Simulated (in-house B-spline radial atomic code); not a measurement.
# Pb¹⁴⁺: excited configurations in jj coupling

How much energy does it take to promote electrons of Pb¹⁴⁺ to other shells? Each configuration is solved by itself and compared with the reference.

Method: Dirac-Hartree-Fock, average of configuration, Fermi nucleus, basis-set limit. Code: in-house B-spline radial atomic code version 1.

## (1) The atom as given

```
element       : lead (Z = 82)
charge        : +14
electrons     : 68
configuration : 1s2 2s2 2p6 3s2 3p6 3d10 4s2 4p6 4d10 4f14 5s2 5p6
Hamiltonian   : Dirac-Coulomb
nucleus       : Fermi, rms radius 5.501 fm
```

The run's settings:

```ini
Z = 82
electrons = 68.0
configuration = 1s2 2s2 2p6 3s2 3p6 3d10 4s2 4p6 4d10 4f14 5s2 5p6
hamiltonian = dirac
method = hf
spin_polarised = False
nucleus = fermi
rms_radius = 5.5012
mass_number = 208
atomic_mass = 207.976652005
speed_of_light = 137.035999084
```

The reference is known from an earlier run: -20854.508352 hartree in all. Up to eight levels, counted from the top:

```csv
orbital,occupation,energy (eV),<r> (bohr)
4p3/2,4,-940.66,0.4172
4d3/2,4,-728.08,0.4222
4d5/2,6,-704.75,0.4328
4f5/2,6,-429.22,0.4403
4f7/2,8,-423.93,0.4460
5s1/2,2,-417.34,0.8189
5p1/2,2,-365.17,0.8554
5p3/2,4,-337.37,0.9170
```

## (2) Configuration 1s2 2s2 2p6 3s2 3p6 3d10 4s2 4p6 4d10 4f-5 4f+8 5s2 5p6 5d+1

In configurations, a minus sign after the shell means j = l − 1/2 and a plus sign j = l + 1/2; the count of electrons follows.

The settings differ from step 1 so:

```diff
@@ -2,3 +2,3 @@
 electrons = 68.0
-configuration = 1s2 2s2 2p6 3s2 3p6 3d10 4s2 4p6 4d10 4f14 5s2 5p6
+configuration = 1s2 2s2 2p6 3s2 3p6 3d10 4s2 4p6 4d10 4f-5 4f+8 5s2 5p6 5d+1
 hamiltonian = dirac
```

Results of the run (chosen fields of its result record, rounded):

```text
{
  "status": "converged",
  "iterations": 10,
  "energy [hartree]": {"total": -20848.8000609, "kinetic": 24246.4303271, "nuclear": -52029.9263259, "coulomb": 7303.88210405, "exact_exchange": -369.186166186},
  "breit [hartree]": {"gaunt": 27.68106, "retardation": -2.934901, "frequency_dependence": -0.5646157},
  "qed [hartree]": {"self_energy": 20.98061, "uehling": -4.45312, "wichmann_kroll": 0.2049685},
  "recoil [hartree]": 0.03291389,
  "total_with_corrections [hartree]": -20807.8531456,
  "orbitals [hartree, bohr; first row names the columns]": [
    ["name", "occ", "eps", "<r>"],
    ["1s1/2", 2.0, -3266.733, 0.016054],
    ["2s1/2", 2.0, -598.78925, 0.066882],
    ["2p1/2", 2.0, -574.38233, 0.054949],
    ["2p3/2", 4.0, -493.80602, 0.063827],
    ["3s1/2", 2.0, -154.58456, 0.17362],
    ["3p1/2", 2.0, -143.62229, 0.16431],
    ["3p3/2", 4.0, -125.42688, 0.18041],
    ["3d3/2", 4.0, -107.60431, 0.15697],
    ["3d5/2", 6.0, -103.82286, 0.16192],
    ["4s1/2", 2.0, -44.519459, 0.38233],
    ["4p1/2", 2.0, -39.692171, 0.3837],
    ["4p3/2", 4.0, -35.180525, 0.41557],
    ["4d3/2", 4.0, -27.259957, 0.41997],
    ["4d5/2", 6.0, -26.508828, 0.43001],
    ["4f5/2", 5.0, -16.355019, 0.43443],
    ["4f7/2", 8.0, -16.196271, 0.43975],
    ["5s1/2", 2.0, -15.61729, 0.81137],
    ["5p1/2", 2.0, -13.654519, 0.84637],
    ["5p3/2", 4.0, -12.653895, 0.90702],
    ["5d5/2", 1.0, -9.8527157, 1.022]
  ],
  "sum_r [bohr^k]": {"-1": 634.5705, "1": 24.63807, "2": 15.0004},
  "energy_minus_base [hartree]": 5.70829132,
  "energy_minus_base_with_corrections [hartree]": 5.71472701
}
```

It took 1.2 s on 1 thread, shared host.

energy_minus_base is the energy less that of the reference run.

## (3) Run with 1s2 2s2 2p6 3s2 3p6 3d10 4s2 4p6 4d10 4f-5 4f+8 5s2 5p6 6f+1

The settings differ from step 2 so:

```diff
@@ -2,3 +2,3 @@
 electrons = 68.0
-configuration = 1s2 2s2 2p6 3s2 3p6 3d10 4s2 4p6 4d10 4f-5 4f+8 5s2 5p6 5d+1
+configuration = 1s2 2s2 2p6 3s2 3p6 3d10 4s2 4p6 4d10 4f-5 4f+8 5s2 5p6 6f+1
 hamiltonian = dirac
```

Result record:

```text
{
  "status": "converged",
  "iterations": 9,
  "energy [hartree]": {"total": -20843.2824596, "kinetic": 24241.152254, "nuclear": -51988.9545413, "coulomb": 7273.2136433, "exact_exchange": -368.693815632},
  "breit [hartree]": {"gaunt": 27.67763, "retardation": -2.934113, "frequency_dependence": -0.5646619},
  "qed [hartree]": {"self_energy": 20.9813, "uehling": -4.453283, "wichmann_kroll": 0.204976},
  "recoil [hartree]": 0.03291547,
  "total_with_corrections [hartree]": -20802.3376985,
  "orbitals [hartree, bohr; first row names the columns]": [
    ["name", "occ", "eps", "<r>"],
    ["1s1/2", 2.0, -3267.2383, 0.016054],
    ["2s1/2", 2.0, -599.29096, 0.06688],
    ["2p1/2", 2.0, -574.88931, 0.054948],
    ["2p3/2", 4.0, -494.30579, 0.063826],
    ["3s1/2", 2.0, -155.0578, 0.17361],
    ["3p1/2", 2.0, -144.09749, 0.1643],
    ["3p3/2", 4.0, -125.89943, 0.1804],
    ["3d3/2", 4.0, -108.08263, 0.15695],
    ["3d5/2", 6.0, -104.2968, 0.16192],
    ["4s1/2", 2.0, -44.971702, 0.38226],
    ["4p1/2", 2.0, -40.146638, 0.3836],
    ["4p3/2", 4.0, -35.628586, 0.41544],
    ["4d3/2", 4.0, -27.711521, 0.41973],
    ["4d5/2", 6.0, -26.94867, 0.42983],
    ["4f5/2", 5.0, -16.803218, 0.43374],
    ["4f7/2", 8.0, -16.643103, 0.43876],
    ["5s1/2", 2.0, -15.986757, 0.80744],
    ["5p1/2", 2.0, -14.029082, 0.84162],
    ["5p3/2", 4.0, -12.970302, 0.90065],
    ["6f7/2", 1.0, -4.3196987, 2.2298]
  ],
  "sum_r [bohr^k]": {"-1": 634.0709, "1": 25.78838, "2": 19.33753},
  "energy_minus_base [hartree]": 11.2258926,
  "energy_minus_base_with_corrections [hartree]": 11.2301741
}
```

Wall time 1.3 s (1 thread, shared host).

Radial density 4πr²n(r) and radial functions P(r) = rR(r):

```csv
r (bohr),4πr²n,4f7/2,6f7/2
0.00178,28.24,0.0000,0.0000
0.00276,48.61,0.0000,0.0000
0.00430,76.89,0.0000,0.0000
0.00668,105.9,0.0000,0.0000
0.0104,120.5,0.0002,0.0001
0.0162,111.9,0.0009,0.0003
0.0251,109.6,0.0045,0.0014
0.0391,143.6,0.0203,0.0061
0.0608,145.1,0.0796,0.0238
0.0945,122.3,0.2616,0.0776
0.147,143.6,0.6756,0.1953
0.228,84.73,1.2601,0.3361
0.355,95.75,1.5651,0.3035
0.552,46.86,1.1738,-0.0892
0.859,17.91,0.4658,-0.5432
1.34,2.468,0.0732,-0.1565
2.08,0.6143,0.0027,0.7709
3.23,0.2058,0.0000,0.4536
5.02,0.0008421,0.0000,0.0290
7.80,8.097e-09,0.0000,0.0001
```

Clear maxima of the radial density (full grid of the record): 0.010, 0.049, 0.15, 0.35, 2.1 bohr.

X-ray form factor of the spherical density:

```csv
sinθ/λ (1/Å),f (electrons)
0,68.000
0.1,66.655
0.2,63.327
0.3,59.057
0.4,54.272
0.6,44.464
0.8,36.308
1,30.058
1.4,21.532
1.8,16.809
2.5,12.709
4,6.961
6,4.446
```

## (4) Configuration 1s2 2s2 2p6 3s2 3p6 3d10 4s2 4p6 4d10 4f-5 4f+8 5s2 5p6 9s1

The settings differ from step 3 so:

```diff
@@ -2,3 +2,3 @@
 electrons = 68.0
-configuration = 1s2 2s2 2p6 3s2 3p6 3d10 4s2 4p6 4d10 4f-5 4f+8 5s2 5p6 6f+1
+configuration = 1s2 2s2 2p6 3s2 3p6 3d10 4s2 4p6 4d10 4f-5 4f+8 5s2 5p6 9s1
 hamiltonian = dirac
```

Result record:

```text
{
  "status": "converged",
  "iterations": 10,
  "energy [hartree]": {"total": -20841.349673, "kinetic": 24239.5344852, "nuclear": -51967.1909901, "coulomb": 7254.94156699, "exact_exchange": -368.634735067},
  "breit [hartree]": {"gaunt": 27.67916, "retardation": -2.934243, "frequency_dependence": -0.5646719},
  "qed [hartree]": {"self_energy": 20.98253, "uehling": -4.453527, "wichmann_kroll": 0.2049869},
  "recoil [hartree]": 0.03291312,
  "total_with_corrections [hartree]": -20800.4025279,
  "orbitals [hartree, bohr; first row names the columns]": [
    ["name", "occ", "eps", "<r>"],
    ["1s1/2", 2.0, -3267.5099, 0.016054],
    ["2s1/2", 2.0, -599.56962, 0.066881],
    ["2p1/2", 2.0, -575.16622, 0.054949],
    ["2p3/2", 4.0, -494.58364, 0.063826],
    ["3s1/2", 2.0, -155.34066, 0.1736],
    ["3p1/2", 2.0, -144.38041, 0.1643],
    ["3p3/2", 4.0, -126.18062, 0.1804],
    ["3d3/2", 4.0, -108.36558, 0.15695],
    ["3d5/2", 6.0, -104.57697, 0.16191],
    ["4s1/2", 2.0, -45.246138, 0.38221],
    ["4p1/2", 2.0, -40.420415, 0.38354],
    ["4p3/2", 4.0, -35.900232, 0.41537],
    ["4d3/2", 4.0, -27.983291, 0.41963],
    ["4d5/2", 6.0, -27.218934, 0.42971],
    ["4f5/2", 5.0, -17.075301, 0.43345],
    ["4f7/2", 8.0, -16.911028, 0.43854],
    ["5s1/2", 2.0, -16.239753, 0.8065],
    ["5p1/2", 2.0, -14.280018, 0.84054],
    ["5p3/2", 4.0, -13.214266, 0.8994],
    ["9s1/2", 1.0, -2.386015, 4.7378]
  ],
  "sum_r [bohr^k]": {"-1": 633.8055, "1": 28.28252, "2": 38.64142},
  "energy_minus_base [hartree]": 13.1586792,
  "energy_minus_base_with_corrections [hartree]": 13.1653446
}
```

Run time: 1.3 s. Hardware: 1 thread, shared host.

## (5) Configuration 1s2 2s2 2p6 3s2 3p6 3d10 4s2 4p6 4d-3 4d+6 4f14 5s2 5p6 7p+1

The settings differ from step 4 so:

```diff
@@ -2,3 +2,3 @@
 electrons = 68.0
-configuration = 1s2 2s2 2p6 3s2 3p6 3d10 4s2 4p6 4d10 4f-5 4f+8 5s2 5p6 9s1
+configuration = 1s2 2s2 2p6 3s2 3p6 3d10 4s2 4p6 4d-3 4d+6 4f14 5s2 5p6 7p+1
 hamiltonian = dirac
```

Result record:

```text
{
  "status": "converged",
  "iterations": 9,
  "energy [hartree]": {"total": -20832.2655505, "kinetic": 24228.6464255, "nuclear": -51956.230055, "coulomb": 7262.99452385, "exact_exchange": -367.676444821},
  "breit [hartree]": {"gaunt": 27.64386, "retardation": -2.929531, "frequency_dependence": -0.5651871},
  "qed [hartree]": {"self_energy": 20.983, "uehling": -4.453541, "wichmann_kroll": 0.204988},
  "recoil [hartree]": 0.03292489,
  "total_with_corrections [hartree]": -20791.3490361,
  "orbitals [hartree, bohr; first row names the columns]": [
    ["name", "occ", "eps", "<r>"],
    ["1s1/2", 2.0, -3267.6469, 0.016054],
    ["2s1/2", 2.0, -599.62724, 0.066872],
    ["2p1/2", 2.0, -575.22086, 0.054939],
    ["2p3/2", 4.0, -494.66043, 0.063816],
    ["3s1/2", 2.0, -155.19767, 0.17356],
    ["3p1/2", 2.0, -144.26046, 0.16425],
    ["3p3/2", 4.0, -126.03314, 0.18033],
    ["3d3/2", 4.0, -108.24331, 0.15714],
    ["3d5/2", 6.0, -104.45333, 0.16182],
    ["4s1/2", 2.0, -45.030135, 0.38222],
    ["4p1/2", 2.0, -40.115119, 0.38357],
    ["4p3/2", 4.0, -35.707123, 0.41538],
    ["4d3/2", 3.0, -27.893071, 0.41928],
    ["4d5/2", 6.0, -27.047, 0.42969],
    ["4f5/2", 6.0, -16.815202, 0.43388],
    ["4f7/2", 8.0, -16.726655, 0.4388],
    ["5s1/2", 2.0, -16.065146, 0.80668],
    ["5p1/2", 2.0, -14.102698, 0.84098],
    ["5p3/2", 4.0, -13.044037, 0.89951],
    ["7p3/2", 1.0, -4.2771489, 2.6055]
  ],
  "sum_r [bohr^k]": {"-1": 633.6718, "1": 26.1691, "2": 21.26598},
  "energy_minus_base [hartree]": 22.2428017,
  "energy_minus_base_with_corrections [hartree]": 22.2188365
}
```

Run time: 1.2 s. Hardware: 1 thread, shared host.

## (6) 1s2 2s2 2p6 3s2 3p6 3d10 4s2 4p6 4d10 4f14 5s2 5p-2 5p+3 8p-1

The settings differ from step 5 so:

```diff
@@ -2,3 +2,3 @@
 electrons = 68.0
-configuration = 1s2 2s2 2p6 3s2 3p6 3d10 4s2 4p6 4d-3 4d+6 4f14 5s2 5p6 7p+1
+configuration = 1s2 2s2 2p6 3s2 3p6 3d10 4s2 4p6 4d10 4f14 5s2 5p-2 5p+3 8p-1
 hamiltonian = dirac
```

Result record:

```text
{
  "status": "converged",
  "iterations": 10,
  "energy [hartree]": {"total": -20845.1996254, "kinetic": 24242.0135324, "nuclear": -52014.1356474, "coulomb": 7297.1415023, "exact_exchange": -370.219012703},
  "breit [hartree]": {"gaunt": 27.66395, "retardation": -2.930462, "frequency_dependence": -0.562934},
  "qed [hartree]": {"self_energy": 20.97662, "uehling": -4.453021, "wichmann_kroll": 0.2049632},
  "recoil [hartree]": 0.03288605,
  "total_with_corrections [hartree]": -20804.2676248,
  "orbitals [hartree, bohr; first row names the columns]": [
    ["name", "occ", "eps", "<r>"],
    ["1s1/2", 2.0, -3266.91, 0.016054],
    ["2s1/2", 2.0, -598.8801, 0.066876],
    ["2p1/2", 2.0, -574.50039, 0.054944],
    ["2p3/2", 4.0, -493.89437, 0.063821],
    ["3s1/2", 2.0, -154.56606, 0.17361],
    ["3p1/2", 2.0, -143.63481, 0.16431],
    ["3p3/2", 4.0, -125.39632, 0.18042],
    ["3d3/2", 4.0, -107.64333, 0.15701],
    ["3d5/2", 6.0, -103.7955, 0.16191],
    ["4s1/2", 2.0, -44.604076, 0.38328],
    ["4p1/2", 2.0, -39.832708, 0.38471],
    ["4p3/2", 4.0, -35.28169, 0.41752],
    ["4d3/2", 4.0, -27.484428, 0.42176],
    ["4d5/2", 6.0, -26.619829, 0.43219],
    ["4f5/2", 6.0, -16.497497, 0.43898],
    ["4f7/2", 8.0, -16.299113, 0.44441],
    ["5s1/2", 2.0, -15.875947, 0.81285],
    ["5p1/2", 2.0, -14.005018, 0.84792],
    ["5p3/2", 3.0, -12.97384, 0.90755],
    ["8p1/2", 1.0, -3.0670183, 3.6343]
  ],
  "sum_r [bohr^k]": {"-1": 634.3779, "1": 26.88202, "2": 27.94211},
  "energy_minus_base [hartree]": 9.30872676,
  "energy_minus_base_with_corrections [hartree]": 9.30024779
}
```

Run time: 1.4 s. Hardware: 1 thread, shared host.

## (7) The excitation energies

| net move | configuration | energy above the reference (eV) | with Breit, QED, recoil (eV) | largest <r> (bohr) |
| --- | --- | --- | --- | --- |
| 4f5/2 → 5d5/2 | 1s2 2s2 2p6 3s2 3p6 3d10 4s2 4p6 4d10 4f-5 4f+8 5s2 5p6 5d+1 | 155.33 | 155.51 | 1.02 |
| 5p3/2 → 8p1/2 | 1s2 2s2 2p6 3s2 3p6 3d10 4s2 4p6 4d10 4f14 5s2 5p-2 5p+3 8p-1 | 253.30 | 253.07 | 3.63 |
| 4f5/2 → 6f7/2 | 1s2 2s2 2p6 3s2 3p6 3d10 4s2 4p6 4d10 4f-5 4f+8 5s2 5p6 6f+1 | 305.47 | 305.59 | 2.23 |
| 4f5/2 → 9s | 1s2 2s2 2p6 3s2 3p6 3d10 4s2 4p6 4d10 4f-5 4f+8 5s2 5p6 9s1 | 358.07 | 358.25 | 4.74 |
| 4d3/2 → 7p3/2 | 1s2 2s2 2p6 3s2 3p6 3d10 4s2 4p6 4d-3 4d+6 4f14 5s2 5p6 7p+1 | 605.26 | 604.61 | 2.61 |

**Reading.** The lowest of them is 4f5/2 → 5d5/2 at 155.33 eV and the highest 4d3/2 → 7p3/2 at 605.26 eV. Koopmans' estimate of the ionisation threshold is 337.37 eV; 2 configurations exceed it by over 2 % and could autoionise. These are averages over configurations, without correlation, not spectroscopic levels.
